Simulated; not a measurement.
Write a Python script for the program through its Python package that makes vertical spin-state energies of CH6OSSi2, SMILES CS[Si]O[SiH3]. Level of theory (for the species named): r2SCAN, def2-TZVP basis, multiplicity 1.

```xyz
11

C    -0.1759    2.0671   -1.1027
S    -0.7038    0.8057   -2.2710
Si    0.1628   -0.9582   -1.4644
O     0.1288   -0.8636    0.1931
Si    0.2090   -1.8670    1.5011
H    -0.6457    1.9406   -0.1242
H    -0.5832    3.0716   -1.4718
H     0.9028    2.2032   -1.0455
H     1.5929   -2.3800    1.6065
H    -0.7429   -2.9895    1.4251
H    -0.0792   -1.0869    2.7744
```

Script `ch6ossi2.py`:
```python
import dft as az

BASIS = "def2-TZVP"
XC = "r2SCAN"


def main() -> None:
    geometry_ang = [
        ("C", (-0.1759, 2.0671, -1.1027)),
        ("S", (-0.7038, 0.8057, -2.271)),
        ("Si", (0.1628, -0.9582, -1.4644)),
        ("O", (0.1288, -0.8636, 0.1931)),
        ("Si", (0.209, -1.867, 1.5011)),
        ("H", (-0.6457, 1.9406, -0.1242)),
        ("H", (-0.5832, 3.0716, -1.4718)),
        ("H", (0.9028, 2.2032, -1.0455)),
        ("H", (1.5929, -2.38, 1.6065)),
        ("H", (-0.7429, -2.9895, 1.4251)),
        ("H", (-0.0792, -1.0869, 2.7744)),
    ]
    mol = az.Crystal.molecule()
    for symbol, xyz in geometry_ang:
        mol = mol.atom(symbol, xyz)

    model = mol.calculation().basis(gaussian=BASIS).functional(XC)
    found = {}
    for unpaired in [0, 2, 4]:
        summary = model.spin("collinear", total=unpaired).run(threads=1).report
        s = unpaired / 2
        found[unpaired] = summary["free_energy_ev"]
        print(f"2S+1 = {unpaired + 1}: E = {found[unpaired]:.5f} eV, <S^2> = {abs(summary['mean_field']['state']['spin_squared']):.3f} (pure state {s * (s + 1):.2f})")
    lowest = min(found, key=found.get)
    for unpaired, e in found.items():
        print(f"multiplicity {unpaired + 1}: {(e - found[lowest]):.3f} eV above the lowest")


if __name__ == "__main__":
    main()
```

```console
$ python ch6ossi2.py
2S+1 = 1: E = -29772.41938 eV, <S^2> = 0.000 (pure state 0.00)
2S+1 = 3: E = -29770.67851 eV, <S^2> = 2.006 (pure state 2.00)
2S+1 = 5: E = -29765.73367 eV, <S^2> = 6.010 (pure state 6.00)
multiplicity 1: 0.000 eV above the lowest
multiplicity 3: 1.741 eV above the lowest
multiplicity 5: 6.686 eV above the lowest
```

In order: multiplicity 1 (+0.00 eV), multiplicity 3 (+1.74 eV) and multiplicity 5 (+6.69 eV), all at the one geometry.

Reading the output:
- Total energies depend on the basis set; only differences at equal settings carry meaning.
- The geometry is a force-field or estimated start, not a minimum of this method, and the basis set is short of its limit. All parts are taken at fixed geometry, without zero-point energy.
- It ran for 54 s on 1 thread of Intel(R) Xeon(R) Processor @ 2.30GHz (shared host), peak memory 0.57 GiB.
